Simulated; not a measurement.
# Hf3TiO8: the cell at several levels of theory, part 2 of 3

The system is Hf3TiO8 (rutile host), a generated structure that needn't be the ground state.

Plane waves. The steps go on from the part before.

**3. Relaxing with r2SCAN**

It starts from the cell of step 2.

File input.yaml:

```yaml
crystal:
  lattice:
    - [3.4048142896, -3.4106174966, 0.0]
    - [3.4048142896, 3.4106174966, 0.0]
    - [0.0, 0.0, 6.3499021987]
  atoms:
    - { symbol: Ti, position: [0.5, 0.5, 0.0] }
    - { symbol: Hf, position: [0.0, 0.0, 0.7545870025] }
    - { symbol: O, position: [0.2042174026, 0.2042174026, 0.0] }
    - { symbol: O, position: [0.7957825974, 0.7957825974, 0.0] }
    - { symbol: O, position: [0.690556041, 0.309443959, 0.7619077611] }
    - { symbol: O, position: [0.309443959, 0.690556041, 0.7619077611] }
    - { symbol: Hf, position: [0.5, 0.5, 0.5] }
    - { symbol: Hf, position: [0.0, 0.0, 0.2454129975] }
    - { symbol: O, position: [0.1945474315, 0.1945474315, 0.5] }
    - { symbol: O, position: [0.8054525685, 0.8054525685, 0.5] }
    - { symbol: O, position: [0.690556041, 0.309443959, 0.2380922389] }
    - { symbol: O, position: [0.309443959, 0.690556041, 0.2380922389] }
kpoints:
  mp_grid: { grid: [6, 6, 4] }
hamiltonian:
  xc: r2scan
scf:
  occupations: { method: fermi_dirac, width: 0.02 }
relax:
  f_tol: 0.005
  cell: {}
```

Output:

```text
[... 2 set-up lines as earlier in the session ...]
Pseudopotential: Ti, paw, valence charge 12, recommended cutoff 500 eV (meta_gga), Ti.paw
Pseudopotential: Hf, paw, valence charge 26, recommended cutoff 500 eV (meta_gga), Hf.paw
Pseudopotential: O, paw, valence charge 6, recommended cutoff 500 eV (meta_gga), O.paw
Functional definition: r2SCAN
  parameter k0 = 0.174
  parameter k1 = 0.065
  parameter a1 = 4.9479
  exchange = r2scan_x(k0 = k0, k1 = k1, a1 = a1)
  correlation = r2scan_c
Crystal: 12 atoms, lattice volume = 147.477 Å³
Basis set: ecut = 500 eV, 3731 PW (Γ), exchange–correlation on 144×144×192 points (64 copies of the dense FFT grid, shifted against one another)
Bands: 83, of which v1, the nominal top of the filled ones, is band 69 counted from 1 (68 counted from 0)
[... 1 set-up line as earlier in the session ...]
Space group: Cmmm (ITA 65), of the structure as read, at distance tolerance 5.3e-5 Å
k-points: 39 of 144
[... 4 set-up lines as earlier in the session ...]
PAW frozen core: Ti, regenerated for the run's functional (the file was generated under x = pbe(κ = 0.804, μ = 0.2195149727645171), c = pbe(β = 0.06672455060314922))
PAW frozen core: Hf, regenerated for the run's functional (the file was generated under x = pbe(κ = 0.804, μ = 0.2195149727645171), c = pbe(β = 0.06672455060314922))
PAW frozen core: O, regenerated for the run's functional (the file was generated under x = pbe(κ = 0.804, μ = 0.2195149727645171), c = pbe(β = 0.06672455060314922))
PAW one-centre angular grid: Ti, 590 points (default); XC on 160 Gauss nodes
PAW one-centre angular grid: Hf, 974 points (default); XC on 160 Gauss nodes
PAW one-centre angular grid: O, 302 points (default); XC on 160 Gauss nodes
[... 2 set-up lines as earlier in the session ...]
Functional: x = r2scan, c = r2scan; τ floored in thin density (d = 2e-4 eV/Å³)
SCF iter   1: F=—  HF=-54274.891553 eV  |F-HF|=—  |Δ(HF+E_count)|=         —  Δρ=1.78e-2  dr2=5.91e-1  dr2_τ=7.78e-1  ethr=1.77e-3  ⟨swp⟩=5.8  Hψ=10137  notcnv=0  defer=81
preconditioner: auto → Resta (q_TF=auto, 2.698 Å⁻¹)  ε∞=4.7  [insulator: Δε(μ)=3.508 eV  Ē_g=18.051 eV  σ=0.020 eV  W_gap=1.00  n_scr=40 (ndim 8)  ℏωp=34.9 eV  f_vac=0.076  D(μ)=0.00/eV (n_scr^D=0)  ε∞_Penn≈4.7]
SCF iter   2: F=—  HF=-54274.940079 eV  |F-HF|=—  |Δ(HF+E_count)|=   4.85e-2  Δρ=7.22e-3  dr2=4.74e-2  dr2_τ=2.18e-2  ethr=4.28e-4  ⟨swp⟩=3.0  Hψ=6684  notcnv=0  defer=338
SCF iter   3: F=—  HF=-54274.937424 eV  |F-HF|=—  |Δ(HF+E_count)|=   2.65e-3  Δρ=3.68e-3  dr2=1.19e-2  dr2_τ=1.29e-3  ethr=3.44e-5  ⟨swp⟩=3.0  Hψ=5807  notcnv=0  defer=221
automatic band count: iteration 3 solves 80 bands in place of 83: the levels show a gap, and the empty bands left out lie too high to hold charge; the band table lists the bands solved (type scf.n_extra_bands for more)
SCF iter   4: F=—  HF=-54274.937920 eV  |F-HF|=—  |Δ(HF+E_count)|=   4.95e-4  Δρ=1.40e-3  dr2=2.33e-3  dr2_τ=3.85e-4  ethr=8.62e-6  ⟨swp⟩=2.0  Hψ=4480  notcnv=0  defer=221
SCF iter   5: F=—  HF=-54274.936998 eV  |F-HF|=—  |Δ(HF+E_count)|=   9.22e-4  Δρ=2.79e-4  dr2=9.35e-5  dr2_τ=9.98e-6  ethr=1.69e-6  ⟨swp⟩=2.0  Hψ=5154  notcnv=0  defer=221
SCF iter   6: F=—  HF=-54274.937599 eV  |F-HF|=—  |Δ(HF+E_count)|=   6.01e-4  Δρ=1.05e-4  dr2=1.71e-5  dr2_τ=1.30e-6  ethr=6.78e-8  ⟨swp⟩=2.0  Hψ=5811  notcnv=0  defer=221
SCF iter   7: F=—  HF=-54274.937598 eV  |F-HF|=—  |Δ(HF+E_count)|=   1.55e-6  Δρ=5.80e-5  dr2=6.62e-6  dr2_τ=2.74e-7  ethr=1.24e-8  ⟨swp⟩=2.0  Hψ=5585  notcnv=0  defer=221
SCF iter   8: F=—  HF=-54274.937597 eV  |F-HF|=—  |Δ(HF+E_count)|=   8.30e-7  Δρ=1.65e-5  dr2=5.05e-7  dr2_τ=3.37e-8  ethr=4.80e-9  ⟨swp⟩=2.0  Hψ=5393  notcnv=0  defer=221
SCF iter   9: F=-54274.937597 eV  HF=-54274.937597 eV  |F-HF|=5.61e-8  |Δ(HF+E_count)|=   2.61e-8  Δρ=7.00e-6  dr2=8.10e-8  dr2_τ=8.37e-9  ethr=7.25e-11  ⟨swp⟩=4.2  Hψ=11390  notcnv=0
SCF 1 converged in 9 iterations: F = -54274.937597 eV  dr2 = 8.10e-8
relax step   1: F+E_penalty+E_count = -54274.93759679 eV  Δ(F+E_penalty+E_count) = +0.000e0 eV  max|allowed force component| = 7.100e-2 eV/Å  Δτ_max = 0.0000 Å  P = -5.056 GPa  Ω = 147.477 Å³  (9 SCF iters, dr2 threshold 1.00e-7 eV, accepted)
Crystal: 12 atoms, lattice volume = 143.686 Å³
Basis set: ecut = 500 eV, 3687 PW (Γ), exchange–correlation on 144×144×192 points (64 copies of the dense FFT grid, shifted against one another)
Initial density: handed on by an earlier stage of this run
Initial wavefunctions: those handed on with the density
iter 1 solved again at ethr=2.41e-5 eV; its pass at ethr=3.10e-3 eV (dr2=3.32e-2 eV) is discarded
SCF iter   1: F=—  HF=-54274.939895 eV  |F-HF|=—  |Δ(HF+E_count)|=         —  Δρ=3.84e-3  dr2=3.44e-2  dr2_τ=8.60e-2  ethr=2.41e-5  ⟨swp⟩=3.6  Hψ=12814  notcnv=0  defer=1
automatic band count: iteration 1 solves 80 bands in place of 83: the levels show a gap, and the empty bands left out lie too high to hold charge; the band table lists the bands solved (type scf.n_extra_bands for more)
preconditioner: auto → Resta (q_TF=auto, 2.710 Å⁻¹)  ε∞=5.1  [insulator: Δε(μ)=3.050 eV  Ē_g=17.461 eV  σ=0.020 eV  W_gap=1.00  n_scr=40 (ndim 8)  ℏωp=35.3 eV  f_vac=0.070  D(μ)=0.00/eV (n_scr^D=0)  ε∞_Penn≈5.1]
SCF iter   2: F=—  HF=-54274.991520 eV  |F-HF|=—  |Δ(HF+E_count)|=   5.16e-2  Δρ=1.78e-3  dr2=6.26e-3  dr2_τ=4.94e-4  ethr=2.41e-5  ⟨swp⟩=4.3  Hψ=6511  notcnv=0
SCF iter   3: F=—  HF=-54274.990373 eV  |F-HF|=—  |Δ(HF+E_count)|=   1.15e-3  Δρ=9.33e-4  dr2=2.18e-3  dr2_τ=8.29e-5  ethr=4.54e-6  ⟨swp⟩=2.2  Hψ=6079  notcnv=0
SCF iter   4: F=—  HF=-54274.989555 eV  |F-HF|=—  |Δ(HF+E_count)|=   8.18e-4  Δρ=3.01e-4  dr2=1.60e-4  dr2_τ=2.42e-5  ethr=1.58e-6  ⟨swp⟩=2.0  Hψ=5533  notcnv=0
SCF iter   5: F=—  HF=-54274.989950 eV  |F-HF|=—  |Δ(HF+E_count)|=   3.95e-4  Δρ=1.31e-4  dr2=2.83e-5  dr2_τ=3.06e-6  ethr=1.16e-7  ⟨swp⟩=2.0  Hψ=5158  notcnv=0
SCF iter   6: F=—  HF=-54274.989956 eV  |F-HF|=—  |Δ(HF+E_count)|=   6.06e-6  Δρ=7.26e-5  dr2=8.03e-6  dr2_τ=6.11e-7  ethr=2.05e-8  ⟨swp⟩=2.0  Hψ=5810  notcnv=0
SCF iter   7: F=-54274.989953 eV  HF=-54274.989953 eV  |F-HF|=6.20e-7  |Δ(HF+E_count)|=   2.71e-6  Δρ=3.09e-5  dr2=1.15e-6  dr2_τ=2.97e-7  ethr=8.70e-10  ⟨swp⟩=3.0  Hψ=13109  notcnv=0
SCF 2 converged in 7 iterations: F = -54274.989953 eV  dr2 = 1.15e-6
relax step   2: F+E_penalty+E_count = -54274.98995275 eV  Δ(F+E_penalty+E_count) = -5.236e-2 eV  max|allowed force component| = 2.340e-1 eV/Å  Δτ_max = 0.0050 Å  P = +0.783 GPa  Ω = 143.686 Å³  energy of the carried Pulay correction = +1.825e-3 eV  (7 SCF iters, dr2 threshold 1.20e-6 eV, accepted)
Crystal: 12 atoms, lattice volume = 144.111 Å³
iter 1 solved again at ethr=1.74e-6 eV; its pass at ethr=3.10e-3 eV (dr2=2.40e-3 eV) is discarded
SCF iter   1: F=—  HF=-54274.991463 eV  |F-HF|=—  |Δ(HF+E_count)|=         —  Δρ=1.04e-3  dr2=2.26e-3  dr2_τ=1.09e-2  ethr=1.74e-6  ⟨swp⟩=2.1  Hψ=12413  notcnv=0
automatic band count: iteration 1 solves 80 bands in place of 83: the levels show a gap, and the empty bands left out lie too high to hold charge; the band table lists the bands solved (type scf.n_extra_bands for more)
preconditioner: auto → Resta (q_TF=auto, 2.709 Å⁻¹)  ε∞=5.1  [insulator: Δε(μ)=2.979 eV  Ē_g=17.390 eV  σ=0.020 eV  W_gap=1.00  n_scr=40 (ndim 8)  ℏωp=35.3 eV  f_vac=0.077  D(μ)=0.00/eV (n_scr^D=0)  ε∞_Penn≈5.1]
SCF iter   2: F=—  HF=-54274.992820 eV  |F-HF|=—  |Δ(HF+E_count)|=   1.36e-3  Δρ=4.51e-4  dr2=2.60e-4  dr2_τ=4.01e-5  ethr=1.64e-6  ⟨swp⟩=2.8  Hψ=6022  notcnv=0
SCF iter   3: F=—  HF=-54274.993066 eV  |F-HF|=—  |Δ(HF+E_count)|=   2.45e-4  Δρ=2.23e-4  dr2=8.76e-5  dr2_τ=5.70e-6  ethr=1.89e-7  ⟨swp⟩=2.0  Hψ=5849  notcnv=0
SCF iter   4: F=—  HF=-54274.993050 eV  |F-HF|=—  |Δ(HF+E_count)|=   1.57e-5  Δρ=7.08e-5  dr2=8.48e-6  dr2_τ=1.16e-6  ethr=6.35e-8  ⟨swp⟩=2.3  Hψ=4574  notcnv=0
SCF iter   5: F=—  HF=-54274.993050 eV  |F-HF|=—  |Δ(HF+E_count)|=   2.88e-7  Δρ=2.81e-5  dr2=1.24e-6  dr2_τ=1.46e-7  ethr=6.14e-9  ⟨swp⟩=2.0  Hψ=5277  notcnv=0
SCF iter   6: F=-54274.993050 eV  HF=-54274.993050 eV  |F-HF|=1.30e-8  |Δ(HF+E_count)|=   1.77e-7  Δρ=8.04e-6  dr2=9.04e-8  dr2_τ=1.01e-8  ethr=8.70e-10  ⟨swp⟩=4.0  Hψ=11314  notcnv=0
SCF 3 converged in 6 iterations: F = -54274.993050 eV  dr2 = 9.04e-8
relax step   3: F+E_penalty+E_count = -54274.99304981 eV  Δ(F+E_penalty+E_count) = -3.097e-3 eV  max|allowed force component| = 6.924e-2 eV/Å  Δτ_max = 0.0081 Å  P = +0.021 GPa  Ω = 144.111 Å³  energy of the carried Pulay correction = +1.618e-3 eV  (6 SCF iters, dr2 threshold 1.20e-6 eV, accepted)
[... 9 lines left out ...]
relax step   4: F+E_penalty+E_count = -54274.99326692 eV  Δ(F+E_penalty+E_count) = -2.171e-4 eV  max|allowed force component| = 1.861e-2 eV/Å  Δτ_max = 0.0014 Å  P = -0.057 GPa  Ω = 144.130 Å³  energy of the carried Pulay correction = +1.609e-3 eV  (4 SCF iters, dr2 threshold 3.00e-7 eV, accepted)
[... 9 lines left out ...]
relax step   5: F+E_penalty+E_count = -54274.99333722 eV  Δ(F+E_penalty+E_count) = -7.029e-5 eV  max|allowed force component| = 9.809e-3 eV/Å  Δτ_max = 0.0006 Å  P = -0.004 GPa  Ω = 144.092 Å³  energy of the carried Pulay correction = +1.627e-3 eV  (4 SCF iters, dr2 threshold 2.17e-8 eV, accepted)
[... 11 lines left out ...]
relax step   6: F+E_penalty+E_count = -54274.99335506 eV  Δ(F+E_penalty+E_count) = -1.784e-5 eV  max|allowed force component| = 3.450e-3 eV/Å  Δτ_max = 0.0007 Å  P = -0.000 GPa  Ω = 144.081 Å³  energy of the carried Pulay correction = +1.633e-3 eV  (6 SCF iters, dr2 threshold 6.01e-9 eV, accepted)
Initial wavefunctions: pseudopotential atomic-orbital guess (no wavefunctions were taken with the density)
iter 1 solved again at ethr=5.67e-8 eV; its pass at ethr=3.10e-3 eV (dr2=7.82e-5 eV) is discarded
SCF iter   1: F=—  HF=-54274.991027 eV  |F-HF|=—  |Δ(HF+E_count)|=         —  Δρ=7.10e-5  dr2=6.83e-7  dr2_τ=3.10e-6  ethr=5.67e-8  ⟨swp⟩=3.8  Hψ=19981  notcnv=0
preconditioner: auto → Resta (q_TF=auto, 2.709 Å⁻¹)  ε∞=4.9  [insulator: Δε(μ)=2.996 eV  Ē_g=17.829 eV  σ=0.020 eV  W_gap=1.00  n_scr=40 (ndim 8)  ℏωp=35.3 eV  f_vac=0.076  D(μ)=0.00/eV (n_scr^D=0)  ε∞_Penn≈4.9]
SCF iter   2: F=—  HF=-54274.991599 eV  |F-HF|=—  |Δ(HF+E_count)|=   5.72e-4  Δρ=3.74e-5  dr2=1.99e-7  dr2_τ=2.42e-7  ethr=4.95e-10  ⟨swp⟩=2.0  Hψ=5260  notcnv=0
SCF iter   3: F=—  HF=-54274.991599 eV  |F-HF|=—  |Δ(HF+E_count)|=   3.98e-7  Δρ=6.66e-6  dr2=9.08e-9  dr2_τ=9.46e-9  ethr=1.44e-10  ⟨swp⟩=2.0  Hψ=5304  notcnv=0
SCF iter   4: F=—  HF=-54274.991599 eV  |F-HF|=—  |Δ(HF+E_count)|=   1.40e-9  Δρ=9.34e-7  dr2=1.10e-9  dr2_τ=2.68e-10  ethr=6.58e-12  ⟨swp⟩=2.0  Hψ=5928  notcnv=0
SCF iter   5: F=—  HF=-54274.991599 eV  |F-HF|=—  |Δ(HF+E_count)|=  3.64e-11  Δρ=3.86e-7  dr2=1.93e-10  dr2_τ=1.90e-11  ethr=1.00e-12  ⟨swp⟩=2.0  Hψ=4521  notcnv=0
SCF iter   6: F=-54274.991599 eV  HF=-54274.991599 eV  |F-HF|=2.18e-11  |Δ(HF+E_count)|=  9.46e-11  Δρ=1.24e-7  dr2=2.46e-11  dr2_τ=4.41e-12  ethr=1.00e-12  ⟨swp⟩=4.0  Hψ=11463  notcnv=0
SCF 7 converged in 6 iterations: F = -54274.991599 eV  dr2 = 2.46e-11
relax step   7: F+E_penalty+E_count = -54274.99159915 eV  Δ(F+E_penalty+E_count) = +1.756e-3 eV  max|allowed force component| = 3.451e-3 eV/Å  Δτ_max = 0.0000 Å  P = +0.011 GPa  Ω = 144.081 Å³  stress off target by 3.13e-2 GPa  SCF on the basis re-selected at this cell (its energy is not comparable with the rows above)  (6 SCF iters)
basis re-selected at this cell: Δ(F+E_penalty+E_count) = +1.756e-3 eV, ΔP = +0.011 GPa vs the last step (what re-selecting the basis moved, of the pressure what is left beyond the Pulay correction that the steps carried, after the strain that the cell walked since its last selection, with what the two solves' SCF thresholds leave and, on support functions, any second-order correction that the steps lacked; it is no measure of the basis error at this ecutwfc). This SCF's stress stands 3.13e-2 GPa from its target on what of the cell is left free (relax.cell.stress_tol is 5.00e-2 GPa) and its largest allowed force component is 3.45e-3 eV/Å (relax.f_tol is 5.00e-3 eV/Å): within both
SCF converged after 6 iterations
Free energy (F): -54274.991599 eV
Harris-Foulkes:  -54274.991599 eV  (|F-HF|=2.18e-11)
Internal energy: -54274.991599 eV  (E = F + TS)
E sigma→0 (E₀):  -54274.991599 eV
Fermi energy:    12.880348 eV
--- Per-component energies (eV) ---
  E_band       = -510.027047
  E_kinetic    = 2946.006152
  E_local      = -21497.302776  (includes V_loc(G=0)·N_el)
  E_nonlocal   = -3360.031542
  E_hartree    = 9680.043179
  E_xc         = -1532.723657
  E_vxc        = -1860.969362  (∫ρ·V_xc dr)
  E_paw        = -23190.339042  (= ΣΔE_a)
  E_vpaw       = 3795.678372  (= ΣTr[D̂ρ^β])
  E_aug_tail   = 0.008201  (compensation charges beyond the density's cutoff)
  E_vtau       = 106.497366  (kinetic-family band-sum trace: ∫τ·v_τ [+ j·A + Jᵃ·Aᵃ] dr)
  E_ewald      = -17321.107696
  E_core_change = 0.455581  (= ΣΔE_core)
  E_smearing   = -0.000000  (= −TS)
  E_closure    = -0.000000  (closes the sum)
  Σ components = -54274.991599   (vs F -54274.991599, Δ=0.00e0)
--- Forces (eV/Å), atoms counted from 1 ---
  atom   1  Ti     0.00000000     0.00000000     0.00000000
  atom   2  Hf    -0.00000000     0.00000000     0.00345068
  atom   3  O     -0.00172934    -0.00000000     0.00000000
  atom   4  O      0.00172934     0.00000000    -0.00000000
  atom   5  O      0.00000000    -0.00012772     0.00079097
  atom   6  O     -0.00000000     0.00012772     0.00079097
  atom   7  Hf     0.00000000     0.00000000     0.00000000
  atom   8  Hf     0.00000000    -0.00000000    -0.00345068
  atom   9  O      0.00227611    -0.00000000     0.00000000
  atom  10  O     -0.00227611     0.00000000     0.00000000
  atom  11  O      0.00000000    -0.00012772    -0.00079097
  atom  12  O     -0.00000000     0.00012772    -0.00079097
  max |Σ_I F_I| component: 3.50e-18 eV/Å
--- Stress (GPa, compression-positive) ---
       -0.012711      -0.000000      -0.000000
       -0.000000       0.031271      -0.000000
       -0.000000      -0.000000       0.014284
  P = ⅓ Tr σ = 0.0109 GPa (0.109 kbar)
--- Band table (eV; the first three rows and the last of 39) ---
  k-point 0: bands = ["-50.6996", "-50.6184", "-50.5916", "-47.6964", "-22.9047", "-22.8362", "-22.8147", "-19.1990", "-18.9480", "-18.9164", "-18.8215", "-18.7095", "-18.6776", "-18.6675", "-18.6388", "-18.4649", "-7.4139", "-6.5997", "-6.3290", "-6.0678", "-6.0336", "-5.8797", "-5.5528", "-5.5192", "0.9571", "0.9595", "0.9739", "0.9791", "0.9948", "1.0012", "1.0061", "1.0534", "1.0604", "1.0712", "1.0716", "1.0754", "1.0770", "1.0872", "1.0877", "1.1039", "1.1116", "1.1166", "1.1232", "1.1250", "1.1549", "5.7499", "6.2001", "6.8749", "7.1271", "7.2906", "7.6728", "7.6952", "7.8726", "8.0312", "8.0958", "8.1078", "8.7871", "9.1170", "9.3008", "9.3128", "9.3659", "9.4581", "9.6443", "10.0563", "10.4434", "10.6596", "10.9222", "10.9917", "11.3944", "14.4001", "14.7367", "14.8666", "15.5052", "16.4536", "16.8229", "17.2569", "17.4736", "17.5862", "17.8028", "17.8291", "18.3359", "18.5405", "18.8146"]
  k-point 1: bands = ["-50.6996", "-50.6147", "-50.5953", "-47.6965", "-22.9009", "-22.8360", "-22.8146", "-19.1001", "-18.9286", "-18.9147", "-18.8304", "-18.7264", "-18.6954", "-18.6522", "-18.6430", "-18.5791", "-7.2384", "-6.5006", "-6.2823", "-6.2201", "-5.9932", "-5.8975", "-5.6665", "-5.5969", "0.9573", "0.9598", "0.9703", "0.9799", "0.9947", "1.0002", "1.0053", "1.0601", "1.0650", "1.0718", "1.0749", "1.0808", "1.0824", "1.0866", "1.0871", "1.0998", "1.1049", "1.1070", "1.1137", "1.1253", "1.1465", "5.9985", "6.3764", "7.0424", "7.1514", "7.3927", "7.5231", "7.5927", "7.6748", "7.9217", "7.9337", "8.2823", "8.2861", "9.2034", "9.2449", "9.4726", "9.6004", "9.7081", "10.0594", "10.1160", "10.1330", "10.3536", "10.6842", "10.8212", "11.2980", "14.5494", "14.6667", "14.9237", "15.7232", "16.5934", "16.6893", "17.0010", "17.5872", "17.5939", "17.6926", "17.8720", "18.2270", "18.7156", "19.1294"]
  k-point 2: bands = ["-50.6995", "-50.6078", "-50.6022", "-47.6965", "-22.8970", "-22.8357", "-22.8146", "-18.9130", "-18.9044", "-18.8873", "-18.8304", "-18.8160", "-18.7493", "-18.7053", "-18.6460", "-18.6448", "-6.8827", "-6.7001", "-6.3280", "-6.0000", "-5.9977", "-5.8938", "-5.8540", "-5.7391", "0.9575", "0.9601", "0.9668", "0.9807", "0.9946", "0.9993", "1.0046", "1.0697", "1.0743", "1.0749", "1.0813", "1.0819", "1.0837", "1.0896", "1.0907", "1.0925", "1.0947", "1.0985", "1.0991", "1.1263", "1.1358", "6.5273", "6.7325", "6.7580", "6.9496", "7.4017", "7.5049", "7.5539", "7.6945", "7.7636", "7.8124", "8.2310", "8.3515", "9.0722", "9.0815", "9.6777", "9.7787", "9.8345", "10.0163", "10.1392", "10.2092", "10.3200", "10.4391", "10.7051", "11.0625", "14.5981", "14.6675", "14.9839", "15.9380", "16.5855", "16.7326", "16.8684", "17.3730", "17.5445", "17.5825", "18.1430", "18.2348", "18.8526", "18.8831"]
  k-point 38: bands = ["-50.6993", "-50.6077", "-50.6024", "-47.6965", "-22.8967", "-22.8369", "-22.8162", "-18.9284", "-18.9219", "-18.8783", "-18.8369", "-18.8148", "-18.7531", "-18.7106", "-18.6383", "-18.6377", "-6.5759", "-6.4830", "-6.3711", "-6.1840", "-6.0604", "-5.9719", "-5.9216", "-5.8004", "0.9545", "0.9579", "0.9692", "0.9875", "0.9962", "1.0014", "1.0107", "1.0698", "1.0756", "1.0766", "1.0799", "1.0827", "1.0861", "1.0905", "1.0913", "1.0923", "1.0925", "1.0925", "1.0946", "1.1143", "1.1240", "6.5044", "6.6336", "6.7391", "6.8520", "7.0023", "7.1363", "7.2193", "7.3104", "8.7717", "8.7934", "8.8003", "8.9735", "9.4046", "9.6403", "9.6663", "9.7310", "9.7396", "9.9354", "9.9870", "9.9990", "10.0021", "10.2692", "10.4113", "10.4359", "14.6686", "14.7770", "15.0140", "16.0585", "16.7171", "17.0362", "17.2934", "17.5559", "17.5594", "17.5814", "17.8261", "17.8463", "18.4478", "18.6023"]
--- Relaxed structure (6 steps of the walk, 6 accepted, 1 SCFs on fresh bases) ---
  F+E_penalty+E_count = -54274.99159915 eV   max|allowed force component| = 3.451e-3 eV/Å   (the final SCF, on the basis selected at the relaxed cell)
  cell:  # Å, volume = 144.0810 Å³
    - [3.3736669448149033, -3.380188216989591, 0.0]
    - [3.3736669448149033, 3.380188216989591, 0.0]
    - [0.0, 0.0, 6.317328785721796]
  atoms:
    - { symbol: Ti, position: [0.49999999999999994, 0.49999999999999994, -1.422859411267088e-21] }
    - { symbol: Hf, position: [1.0533594855408565e-20, 1.3017112717199563e-20, 0.7545538070086583] }
    - { symbol: O, position: [0.20477790871923615, 0.20477790871923615, -1.422859411267088e-21] }
    - { symbol: O, position: [0.795222091280764, 0.795222091280764, -1.422859411267088e-21] }
    - { symbol: O, position: [0.6907600260581618, 0.3092399739418381, 0.7617726512062901] }
    - { symbol: O, position: [0.3092399739418381, 0.6907600260581618, 0.7617726512062901] }
    - { symbol: Hf, position: [0.49999999999999994, 0.49999999999999994, 0.5] }
    - { symbol: Hf, position: [1.0533594855408565e-20, 1.3017112717199563e-20, 0.24544619299134204] }
    - { symbol: O, position: [0.19447056416297825, 0.19447056416297825, 0.5] }
    - { symbol: O, position: [0.8055294358370219, 0.8055294358370219, 0.5] }
    - { symbol: O, position: [0.6907600260581618, 0.3092399739418381, 0.23822734879371] }
    - { symbol: O, position: [0.3092399739418381, 0.6907600260581618, 0.23822734879371] }
```

Wall time 37 s (1 × NVIDIA H100 80GB HBM3 with 2 threads of AMD EPYC 7R13 (Zen 3), shared host); peak host memory 1.2 GiB.

Step by step:

```csv
step,energy change (meV/atom),largest force (eV/Å),pressure (GPa),volume (Å³/atom)
1,0.0,0.0710,-5.06,12.290
2,-4.4,0.2340,0.78,11.974
3,-4.6,0.0692,0.02,12.009
4,-4.6,0.0186,-0.06,12.011
5,-4.6,0.0098,0.00,12.008
6,-4.6,0.0034,0.00,12.007
7,-4.5,0.0035,0.01,12.007
```

Step 7 solves the same cell on a plane-wave basis chosen anew, so the energy can jump there without a move.

The table lists every geometry solved, with passes on a fresh basis, whose energies don't compare exactly with the rows above.

|  | before | after | change |
| --- | --- | --- | --- |
| a (Å) | 6.810 | 6.747 | -0.91 % |
| b (Å) | 6.821 | 6.760 | -0.89 % |
| c (Å) | 6.350 | 6.317 | -0.51 % |
| volume (Å³/atom) | 12.290 | 12.007 | -2.30 % |
| shortest distance (Å) | 1.994 | 1.982 | -0.60 % |
| space group | Cmmm | Cmmm | same |

(Part 2 of 3 ends here.)
